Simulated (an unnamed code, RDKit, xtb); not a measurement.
# C4H11BGe: which of the isomers drawn lies lowest?

Which of a sample of isomers of C4H11BGe is the most stable in the gas at 298.15 K, and what are its properties? The sample is small against all isomers, and the most stable one of this formula need not be in it.

The funnel: GFN2-xTB relaxations, single points with a density functional, relaxations at PBE-D3(BJ)/def2-SVP, harmonic vibrations (at GFN2-xTB), and a last energy at a higher level. All values are calculated.

## (1) Possible bonding patterns

Isomers were taken from a list of plausible structures; this is a sample, not all of them. That gives 4 candidates.

| label | SMILES | spin |
| --- | --- | --- |
| c265 | BCC(=C)[CH2][GeH3] | singlet |
| c275 | CB[C@@H]1C[CH2][GeH2]1 | singlet |
| c595 | [GeH3][BH]C1CCC1 | singlet |
| c990 | [BH2][GeH2][CH]1CCC1 | singlet |

Candidates are built by distance geometry, with a force field where one applies, in up to four conformers (letters a to d).

## (2) First filter: tight binding

All 12 starts are relaxed the same way. One of them, c275a (taken from a list of plausible isomers, embedded by distance geometry and UFF), in full:

The input, start.xyz:

```xyz
17
c275a
C      1.323369    -0.647529     1.069203
C     -0.522397     1.408111     0.877113
C     -2.026681     1.718940     0.784956
C     -2.018219     2.298905    -0.614439
B     -0.205544    -0.145006     1.000592
Ge    -0.091411     2.061222    -0.884876
H      1.825668    -0.366824     0.091573
H      1.341909    -1.737280     1.162386
H      1.884428    -0.174113     1.905914
H     -1.062858    -0.944341     1.121055
H     -0.022523     1.979621     1.704740
H     -2.369939     2.446342     1.545824
H     -2.704562     0.818676     0.849054
H     -2.610951     1.689992    -1.334097
H     -2.302856     3.351856    -0.627688
H      0.661473     3.429396    -0.861918
H      0.181567     0.951048    -1.919997
```

Command:

```
$ xtb start.xyz --gfn 2 --opt
```

Output, shortened:

```text
* xtb version 6.7.1
[...]
          :  # basis functions                  41          :
[...]
          :  # electrons                        34          :
[...]
          :  Hamiltonian                  GFN2-xTB          :
[...]
          :  net charge                          0          :
          :  unpaired electrons                  0          :
[...]
   *** convergence criteria satisfied after 14 iterations ***
[...]
   *** GEOMETRY OPTIMIZATION CONVERGED AFTER 37 ITERATIONS ***
[...]
   *** convergence criteria satisfied after 3 iterations ***
[...]
         ::                     SUMMARY                     ::
         :::::::::::::::::::::::::::::::::::::::::::::::::::::
         :: total energy             -17.277706719832 Eh    ::
         :: gradient norm              0.000859518752 Eh/a0 ::
         :: HOMO-LUMO gap              4.301053011629 eV    ::
         ::.................................................::
         :: SCC energy               -17.497542999210 Eh    ::
         :: -> isotropic ES            0.021453646333 Eh    ::
         :: -> anisotropic ES          0.005033500780 Eh    ::
         :: -> anisotropic XC          0.007783689478 Eh    ::
         :: -> dispersion             -0.010705402441 Eh    ::
         :: repulsion energy           0.219836279377 Eh    ::
         :: add. restraining           0.000000000000 Eh    ::
         :: total charge              -0.000000000000 e     ::
         :::::::::::::::::::::::::::::::::::::::::::::::::::::
[...]
        17        2.0000           -0.3781107             -10.2889 (HOMO)
        18                         -0.2200499              -5.9879 (LUMO)
[...]
     #   Z          covCN         q      C6AA      α(0)
     1   6 C        3.673    -0.188    24.469     7.089
     2   6 C        3.690    -0.137    23.345     6.915
     3   6 C        4.161    -0.055    21.480     6.582
     4   6 C        3.721    -0.099    22.504     6.775
     5   5 B        2.756     0.231    17.890     7.077
     6  32 Ge       4.005     0.142   168.684    23.306
     7   1 H        0.925     0.035     2.516     2.481
     8   1 H        0.925     0.037     2.489     2.467
     9   1 H        0.925     0.021     2.723     2.581
    10   1 H        0.937    -0.113     6.023     3.837
    11   1 H        0.924     0.033     2.542     2.493
    12   1 H        0.924     0.018     2.756     2.596
    13   1 H        0.925     0.024     2.676     2.558
    14   1 H        0.925     0.029     2.599     2.521
[...]
     #   Z sym  total        # sym  WBO       # sym  WBO       # sym  WBO
 ---------------------------------------------------------------------------
     1   6 C    3.970 --     5 B    1.040     9 H    0.986     7 H    0.964
                             8 H    0.962
     2   6 C    3.964 --     5 B    1.107     3 C    1.000    11 H    0.944
                             6 Ge   0.770
     3   6 C    3.996 --     4 C    1.008     2 C    1.000    13 H    0.985
                            12 H    0.980
     4   6 C    3.990 --     3 C    1.008    14 H    0.970    15 H    0.966
                             6 Ge   0.882
     5   5 B    3.309 --     2 C    1.107     1 C    1.040    10 H    0.968
     6  32 Ge   3.457 --     4 C    0.882    17 H    0.830    16 H    0.813
                             2 C    0.770
     7   1 H    0.998 --     1 C    0.964
     8   1 H    0.998 --     1 C    0.962
[...]
molecular dipole:
                 x           y           z       tot (Debye)
 q only:        0.105       0.323      -0.269
   full:       -0.057       0.299       0.047       0.783
molecular quadrupole (traceless):
[...]
          | TOTAL ENERGY              -17.277706719832 Eh   |
          | GRADIENT NORM               0.000859518752 Eh/α |
          | HOMO-LUMO GAP               4.301053011629 eV   |
           -------------------------------------------------
[...]
```

## (3) What the search left

12 of the 12 relaxations converged; 2 ended on a minimum already found. 10 distinct structures remain:

| label | start | SMILES after | spin | energy (kcal/mol) |
| --- | --- | --- | --- | --- |
| c595a | drawn | [GeH3][BH]C1CCC1 | singlet | 0.0 |
| c595b | drawn | [GeH3][BH]C1CCC1 | singlet | 0.1 |
| c990b | drawn | [BH2][GeH2][CH]1CCC1 | singlet | 3.2 |
| c990c | drawn | [BH2][GeH2][CH]1CCC1 | singlet | 4.1 |
| c275a | drawn | CB[C@@H]1C[CH2][GeH2]1 | singlet | 5.3 |
| c275d | drawn | CB[C@@H]1C[CH2][GeH2]1 | singlet | 5.5 |
| c265b | drawn | BCC(=C)[CH2][GeH3] | singlet | 5.6 |
| c275c | drawn | CB[C@@H]1C[CH2][GeH2]1 | singlet | 5.7 |
| c275b | drawn | CB[C@@H]1C[CH2][GeH2]1 | singlet | 6.0 |
| c265c | drawn | BCC(=C)[CH2][GeH3] | singlet | 6.1 |

## (4) Second filter: single points

A choice of the minima (the low ones first, few conformers of a pattern, up to a cap) and the lowest that fell apart get a single point at r2SCAN-D4/def2-SVP on the tight-binding geometry, and one at HF/STO-3G for comparison. The lowest singlets are also tried as triplets at the same geometry (label ending in t). Within 30 kcal/mol but not screened, among others: c275c, c275b. The first, c595a:

The input, input.yaml:

```yaml
crystal:
  periodic: [false, false, false]
  atoms:
    - {symbol: C, position_ang: [-0.683673, 0.344760, -1.156181]}
    - {symbol: C, position_ang: [-0.912862, -0.359980, -2.513648]}
    - {symbol: C, position_ang: [-0.213052, -1.613730, -1.971509]}
    - {symbol: C, position_ang: [0.220329, -0.837676, -0.720376]}
    - {symbol: B, position_ang: [-0.153454, 1.809104, -1.088516]}
    - {symbol: Ge, position_ang: [-0.566119, 3.172545, -2.502404]}
    - {symbol: H, position_ang: [-1.394517, 4.325386, -2.022367]}
    - {symbol: H, position_ang: [0.630664, 3.873422, -3.071243]}
    - {symbol: H, position_ang: [-1.302426, 2.719931, -3.725022]}
    - {symbol: H, position_ang: [0.488801, 2.121658, -0.158748]}
    - {symbol: H, position_ang: [-1.611359, 0.322064, -0.569456]}
    - {symbol: H, position_ang: [-0.369375, 0.112993, -3.331942]}
    - {symbol: H, position_ang: [-1.951253, -0.489767, -2.813555]}
    - {symbol: H, position_ang: [0.596374, -2.003168, -2.586005]}
    - {symbol: H, position_ang: [-0.904754, -2.424474, -1.749537]}
    - {symbol: H, position_ang: [-0.026659, -1.298944, 0.233867]}
    - {symbol: H, position_ang: [1.278624, -0.582442, -0.719687]}
basis:
  gaussian: {orbitals: def2-SVP}
hamiltonian: {xc: {name: r2SCAN}, dispersion: d4}
scf: {lower_state_search: "off"}
```

Command:

```
$ dft run input.yaml --threads 4 --pin off --max-ram 7830MiB --events-out events.jsonl --progress --plain --runs-dir runs
```

Output, shortened:

```text
Warning: RAYON_NUM_THREADS=4 ignored (pool sized by the plan → 4); use --threads N
Functional definition: r2SCAN
  name "r2SCAN"
[...]
1775 factors; their error is unknown
[...]
mean field -61506.07775647 eV, -2260.3066672336 hartree, gradient 7.4e-6 eV, S^2 0.000000; 0 other end points of the search recorded, 0 dependent functions left out
reference -61506.07776938 eV, -2260.3066677078 hartree; 36, 36 occupied and 121, 121 virtual orbitals, 1775 factors
Total energy: -61506.17786318 eV, -2260.3103460872 hartree
Checks for a lower state left out: stability, starts, cluster_reference, orbital_swaps, neighbouring_geometries, increment
```

Wall time 1.2 s (4 threads of Intel Xeon 6975P-C (Granite Rapids), shared host); peak memory 0.25 GiB.

Relative energies in kcal/mol, each column from its lowest structure that stays in one piece:

| label | SMILES | spin | GFN2-xTB | HF/STO-3G | r2SCAN-D4/def2-SVP |
| --- | --- | --- | --- | --- | --- |
| c275a | CB[C@@H]1C[CH2][GeH2]1 | singlet | 5.3 | 0.0 | 0.0 |
| c275d | CB[C@@H]1C[CH2][GeH2]1 | singlet | 5.5 | 0.6 | 0.2 |
| c265c | BCC(=C)[CH2][GeH3] | singlet | 6.1 | 34.3 | 20.0 |
| c265b | BCC(=C)[CH2][GeH3] | singlet | 5.6 | 34.0 | 20.6 |
| c595a | [GeH3][BH]C1CCC1 | singlet | 0.0 | 14.9 | 25.0 |
| c595b | [GeH3][BH]C1CCC1 | singlet | 0.1 | 16.8 | 26.1 |
| c990b | [BH2][GeH2][CH]1CCC1 | singlet | 3.2 | 25.0 | 33.1 |
| c990c | [BH2][GeH2][CH]1CCC1 | singlet | 4.1 | 21.9 | 34.5 |
| c265ct | BCC(=C)[CH2][GeH3] | triplet | – | – | 98.8 |
| c275at | CB[C@@H]1C[CH2][GeH2]1 | triplet | – | – | 110.1 |

Measured from c275a, GFN2-xTB misplaces c990c by 36 kcal/mol against r2SCAN-D4/def2-SVP, so minima dropped on its energies alone could hide the lowest isomer.

## (5) Relaxing the best candidates

3 candidates are relaxed at PBE-D3(BJ)/def2-SVP (chosen among the lowest in one piece, one conformer a pattern). The first, c275a:

The input, input.yaml:

```yaml
crystal:
  periodic: [false, false, false]
  atoms:
    - symbol: C
      position_ang: [1.406500, -0.542663, 1.305412]
    - symbol: C
      position_ang: [-0.612678, 1.181248, 0.814597]
    - symbol: C
      position_ang: [-2.104213, 1.517073, 0.617284]
    - symbol: C
      position_ang: [-2.053220, 2.644719, -0.432886]
    - symbol: B
      position_ang: [-0.093914, -0.265968, 0.908564]
    - symbol: Ge
      position_ang: [-0.249792, 2.014249, -0.998575]
    - symbol: H
      position_ang: [1.924880, -1.083987, 0.513781]
    - symbol: H
      position_ang: [1.458290, -1.185064, 2.184557]
    - symbol: H
      position_ang: [1.979359, 0.358204, 1.520341]
    - symbol: H
      position_ang: [-0.788445, -1.168261, 0.620090]
    - symbol: H
      position_ang: [-0.165141, 1.873813, 1.532887]
    - symbol: H
      position_ang: [-2.606867, 1.803561, 1.541861]
    - symbol: H
      position_ang: [-2.624038, 0.651127, 0.208857]
    - symbol: H
      position_ang: [-2.885755, 2.650747, -1.133577]
    - symbol: H
      position_ang: [-2.000833, 3.623933, 0.043056]
    - symbol: H
      position_ang: [0.908916, 2.982468, -1.185326]
    - symbol: H
      position_ang: [-0.212577, 1.083816, -2.191528]
basis:
  gaussian:
    orbitals: def2-SVP
hamiltonian:
  xc: {name: PBE}
  dispersion: d3bj
relax:
  f_tol: 0.006
scf:
  lower_state_search: off
```

Command:

```
$ dft run input.yaml --threads 4 --pin off --max-ram 7830MiB --events-out events.jsonl --progress --plain --runs-dir runs
```

Output, shortened:

```text
Warning: RAYON_NUM_THREADS=4 ignored (pool sized by the plan → 4); use --threads N
[...]
Functional definition: PBE
  name "PBE"
[...]
1775 factors; their error is unknown
[...]
mean field -61494.45558616 eV, -2259.8795603523 hartree, gradient 2.8e-6 eV, S^2 0.000000; 0 other end points of the search recorded, 0 dependent functions left out
[...]
reference -61494.45562879 eV, -2259.8795619187 hartree; 36, 36 occupied and 121, 121 virtual orbitals, 1775 factors
relax step   1: F+E_penalty+E_count = -61494.85388647 eV  Δ(F+E_penalty+E_count) = +0.000e0 eV  max|allowed force component| = 1.101e0 eV/Å  Δτ_max = 0.0000 Å  (20 SCF iters, accepted)
[...]
relax step   4: F+E_penalty+E_count = -61495.05123626 eV  Δ(F+E_penalty+E_count) = -8.983e-3 eV  max|allowed force component| = 1.916e-1 eV/Å  Δτ_max = 0.0401 Å  (20 SCF iters, accepted)
[...]
Atom 8 at     2.039016     0.343054     1.559267 Å, force     0.000063    -0.000686     0.000162 eV/Å
Atom 9 at    -0.746457    -1.043399     0.295426 Å, force    -0.000464     0.001280    -0.000882 eV/Å
Atom 10 at    -0.150232     1.930312     1.661577 Å, force    -0.000507    -0.000396    -0.000768 eV/Å
Atom 11 at    -2.671707     1.997010     1.600941 Å, force     0.001269    -0.000342    -0.002077 eV/Å
Atom 12 at    -2.706560     0.671743     0.408145 Å, force     0.000861     0.002223     0.000328 eV/Å
Atom 13 at    -2.860190     2.487012    -1.257916 Å, force     0.002218    -0.000107     0.001401 eV/Å
Atom 14 at    -2.026714     3.640171    -0.153855 Å, force    -0.000813    -0.002772    -0.000441 eV/Å
Atom 15 at     0.941144     2.924541    -0.998939 Å, force    -0.000493    -0.000151    -0.000278 eV/Å
Atom 16 at    -0.135451     0.859495    -2.020564 Å, force     0.000522     0.000859     0.000379 eV/Å
Dipole moment:    -0.064110     0.293402    -0.061401 e Å
Checks for a lower state left out: stability, starts, cluster_reference, orbital_swaps, neighbouring_geometries, increment
```

Run time: 14 s. Hardware: 4 threads of Intel Xeon 6975P-C (Granite Rapids), shared host; peak memory 0.26 GiB.

Energy change by step (eV): 0.0000, -0.1673, -0.1884, -0.1974, -0.2062, -0.2060, -0.2104, -0.2122, -0.2129, -0.2132, -0.2134, -0.2135, -0.2136, -0.2136.

After the run. Some bond lengths: C2–C3 1.550 Å, C3–C4 1.556 Å, C1–B5 1.579 Å, C2–B5 1.527 Å, C2–Ge6 2.066 Å, C4–Ge6 1.989 Å, C1–H7 1.111 Å, C1–H8 1.114 Å, C1–H9 1.109 Å, B5–H10 1.228 Å, C2–H11 1.111 Å, C3–H12 1.111 Å, C3–H13 1.110 Å, C4–H14 1.107 Å, C4–H15 1.109 Å, Ge6–H16 1.553 Å. Some angles: C2–C3–C4 104.3°, C3–C2–B5 125.5°, C3–C2–Ge6 87.1°, B5–C2–Ge6 97.2°, C3–C4–Ge6 89.7°, C1–B5–C2 123.4°, C2–Ge6–C4 74.4°, C2–C3–H12 112.8°, C2–C3–H13 109.3°, C4–C3–H12 113.5°.

## (6) Ranking at PBE-D3(BJ)/def2-SVP

| label | spin | r2SCAN-D4/def2-SVP (kcal/mol) | PBE-D3(BJ)/def2-SVP, relaxed (kcal/mol) | time | note |
| --- | --- | --- | --- | --- | --- |
| c275a | singlet | 0.0 | 0.0 | 14 s |  |
| c265c | singlet | 20.0 | 13.6 | 21 s | rearranged to [GeH3][CH2][C]12[CH2][BH2]1[CH2]2 ‡ |
| c595a | singlet | 25.0 | 22.6 | 25 s |  |

‡ marks the bonded skeleton alone, with all bonds drawn single: no Lewis structure was assigned that passes a check against the bond lengths.

c275a: Some bond lengths: C2–C3 1.550 Å, C3–C4 1.556 Å, C1–B5 1.579 Å, C2–B5 1.527 Å, C2–Ge6 2.066 Å, C4–Ge6 1.989 Å, C1–H7 1.111 Å, C1–H8 1.114 Å, C1–H9 1.109 Å, B5–H10 1.228 Å, C2–H11 1.111 Å, C3–H12 1.111 Å, C3–H13 1.110 Å, C4–H14 1.107 Å, C4–H15 1.109 Å, Ge6–H16 1.553 Å. Some angles: C2–C3–C4 104.3°, C3–C2–B5 125.5°, C3–C2–Ge6 87.1°, B5–C2–Ge6 97.2°, C3–C4–Ge6 89.7°, C1–B5–C2 123.4°, C2–Ge6–C4 74.4°, C2–C3–H12 112.8°, C2–C3–H13 109.3°, C4–C3–H12 113.5°.

c265c: Bond lengths: C1–C2 1.430 Å, C2–C3 1.430 Å, C2–C4 1.500 Å, C2–B5 1.740 Å, C4–Ge6 1.990 Å, B5–H7 1.215 Å, B5–H8 1.215 Å, C1–H9 1.101 Å, C1–H10 1.099 Å, C3–H11 1.099 Å, C3–H12 1.101 Å, C4–H13 1.108 Å, C4–H14 1.108 Å, Ge6–H15 1.550 Å, Ge6–H16 1.551 Å, Ge6–H17 1.550 Å. Some angles: C1–C2–C3 114.7°, C1–C2–C4 120.8°, C1–C2–B5 66.8°, C3–C2–C4 120.8°, C3–C2–B5 66.9°, C4–C2–B5 118.4°, C2–C4–Ge6 109.7°, C2–C1–H9 117.8°, C2–C1–H10 120.1°, C2–C3–H11 120.1°.

c595a: Some bond lengths: C1–C2 1.562 Å, C2–C3 1.551 Å, C1–C4 1.565 Å, C3–C4 1.551 Å, C1–B5 1.551 Å, B5–Ge6 2.072 Å, Ge6–H7 1.555 Å, Ge6–H8 1.561 Å, Ge6–H9 1.556 Å, B5–H10 1.222 Å, C1–H11 1.125 Å, C2–H12 1.110 Å, C2–H13 1.108 Å, C3–H14 1.108 Å, C3–H15 1.109 Å, C4–H16 1.108 Å. Some angles: C1–C2–C3 88.7°, C2–C1–C4 88.8°, C2–C1–B5 125.5°, C4–C1–B5 123.9°, C2–C3–C4 89.7°, C1–C4–C3 88.6°, C1–B5–Ge6 122.3°, C1–C2–H12 111.6°, C1–C2–H13 117.7°, C3–C2–H12 112.3°.

## (7) Are they minima? Harmonic frequencies

The lowest few in one piece go on as finalists. In this search the thermal terms come from GFN2-xTB at its own nearest minimum. The first, c275a:

The input, start.xyz:

```xyz
17
c275a
C      1.432218    -0.516560     1.207916
C     -0.673853     1.215252     0.992399
C     -2.152366     1.584831     0.709552
C     -2.076562     2.582401    -0.481901
B     -0.058519    -0.171684     0.819031
Ge    -0.245524     1.926978    -0.899307
H      1.977699    -1.032862     0.389670
H      1.394529    -1.259281     2.037953
H      2.039016     0.343054     1.559267
H     -0.746457    -1.043399     0.295426
H     -0.150232     1.930312     1.661577
H     -2.671707     1.997010     1.600941
H     -2.706560     0.671743     0.408145
H     -2.860190     2.487012    -1.257916
H     -2.026714     3.640171    -0.153855
H      0.941144     2.924541    -0.998939
H     -0.135451     0.859495    -2.020564
```

Command:

```
$ xtb start.xyz --gfn 2 --ohess tight
```

Output, shortened:

```text
* xtb version 6.7.1
[...]
          :  # basis functions                  41          :
[...]
          :  # electrons                        34          :
[...]
          :  Hamiltonian                  GFN2-xTB          :
[...]
          :  net charge                          0          :
          :  unpaired electrons                  0          :
[...]
   *** convergence criteria satisfied after 14 iterations ***
[...]
   *** GEOMETRY OPTIMIZATION CONVERGED AFTER 22 ITERATIONS ***
[...]
   *** convergence criteria satisfied after 3 iterations ***
[...]
         ::                     SUMMARY                     ::
         :::::::::::::::::::::::::::::::::::::::::::::::::::::
         :: total energy             -17.277737350475 Eh    ::
         :: gradient norm              0.000165694493 Eh/a0 ::
         :: HOMO-LUMO gap              4.291924273690 eV    ::
         ::.................................................::
         :: SCC energy               -17.497584531820 Eh    ::
         :: -> isotropic ES            0.021438487184 Eh    ::
         :: -> anisotropic ES          0.005024531618 Eh    ::
         :: -> anisotropic XC          0.007781640897 Eh    ::
         :: -> dispersion             -0.010695869323 Eh    ::
         :: repulsion energy           0.219847181345 Eh    ::
         :: add. restraining           0.000000000000 Eh    ::
         :: total charge              -0.000000000000 e     ::
         :::::::::::::::::::::::::::::::::::::::::::::::::::::
[...]
        17        2.0000           -0.3781567             -10.2902 (HOMO)
        18                         -0.2204315              -5.9982 (LUMO)
[...]
molecular dipole:
                 x           y           z       tot (Debye)
 q only:        0.108       0.323      -0.256
   full:       -0.057       0.297       0.065       0.786
molecular quadrupole (traceless):
[...]
          | TOTAL ENERGY              -17.277737350483 Eh   |
          | TOTAL ENTHALPY            -17.134783964626 Eh   |
          | TOTAL FREE ENERGY         -17.178602570543 Eh   |
          | GRADIENT NORM               0.000165715626 Eh/α |
[...]
```

## (8) Thermal terms of the finalists

As xtb prints them, at 298.15 K, with its own treatment of low modes:

| label | SMILES | spin | lowest mode (cm⁻¹) | zero-point (kcal/mol) | G − E (kcal/mol) |
| --- | --- | --- | --- | --- | --- |
| c275a | CB[C@@H]1C[CH2][GeH2]1 | singlet | 68 | 83.5 | 62.2 |
| c265c | [GeH3][CH2][C]12[CH2][BH2]1[CH2]2 ‡ | singlet | 41 | 81.6 | 60.8 |
| c595a | [GeH3][BH]C1CCC1 | singlet | 34 | 83.7 | 62.1 |

‡ marks the bonded skeleton alone, with all bonds drawn single: no Lewis structure was assigned that passes a check against the bond lengths.

## (9) Energies at the top level

Each finalist gets a single point at CCSD(T)/def2-SVP + MP2/def2-TZVPP - MP2/def2-SVP.

c275a, CCSD(T)/def2-SVP:

The input, input.yaml:

```yaml
crystal:
  periodic: [false, false, false]
  atoms:
    - {symbol: C, position_ang: [1.432218, -0.516560, 1.207916]}
    - {symbol: C, position_ang: [-0.673853, 1.215252, 0.992399]}
    - {symbol: C, position_ang: [-2.152366, 1.584831, 0.709552]}
    - {symbol: C, position_ang: [-2.076562, 2.582401, -0.481901]}
    - {symbol: B, position_ang: [-0.058519, -0.171684, 0.819031]}
    - {symbol: Ge, position_ang: [-0.245524, 1.926978, -0.899307]}
    - {symbol: H, position_ang: [1.977699, -1.032862, 0.389670]}
    - {symbol: H, position_ang: [1.394529, -1.259281, 2.037953]}
    - {symbol: H, position_ang: [2.039016, 0.343054, 1.559267]}
    - {symbol: H, position_ang: [-0.746457, -1.043399, 0.295426]}
    - {symbol: H, position_ang: [-0.150232, 1.930312, 1.661577]}
    - {symbol: H, position_ang: [-2.671707, 1.997010, 1.600941]}
    - {symbol: H, position_ang: [-2.706560, 0.671743, 0.408145]}
    - {symbol: H, position_ang: [-2.860190, 2.487012, -1.257916]}
    - {symbol: H, position_ang: [-2.026714, 3.640171, -0.153855]}
    - {symbol: H, position_ang: [0.941144, 2.924541, -0.998939]}
    - {symbol: H, position_ang: [-0.135451, 0.859495, -2.020564]}
basis:
  gaussian:
    orbitals: def2-SVP
correlation:
  method: ccsd_t
  frozen_orbitals: {Ge: 9, C: 1, B: 1, H: 0}
```

Command:

```
$ dft run input.yaml --threads 4 --pin off --max-ram 7830MiB --events-out events.jsonl --progress --plain --runs-dir runs
```

Output, shortened:

```text
Warning: RAYON_NUM_THREADS=4 ignored (pool sized by the plan → 4); use --threads N
Functional definition: HF
  name "HF"
[...]
1621 factors; integrals over basis functions are off by at most 1.3e-3 eV
[...]
mean field -61429.68374194 eV, -2257.4992389810 hartree, gradient 1.7e-6 eV, S^2 0.000000; 0 other end points of the search recorded, 0 dependent functions left out
14 core orbitals not correlated: weight in the atoms' cores, before any rotation towards them, 1.000 or more for the frozen orbitals, at most 0.000 for the correlated occupied ones
reference -61429.68374194 eV, -2257.4992389810 hartree; 22, 22 occupied and 121, 121 virtual orbitals, 1621 factors
second order -24.16112129 eV of doubles, -0.00000000 eV of singles
cycle   1  -25.07854972 eV  change   -9.2e-1 eV  update   1.1e-1
[...]
cycle   9  -25.92877442 eV  change    8.8e-6 eV  update   2.1e-5
perturbative correction -0.86595424 eV, -0.0318232312 hartree
Total energy: -61456.47847059 eV, -2258.4839270970 hartree
```

Wall time 15 s (4 threads of Intel Xeon 6975P-C (Granite Rapids), shared host); peak memory 1.7 GiB.

[end of part 1 of 2]
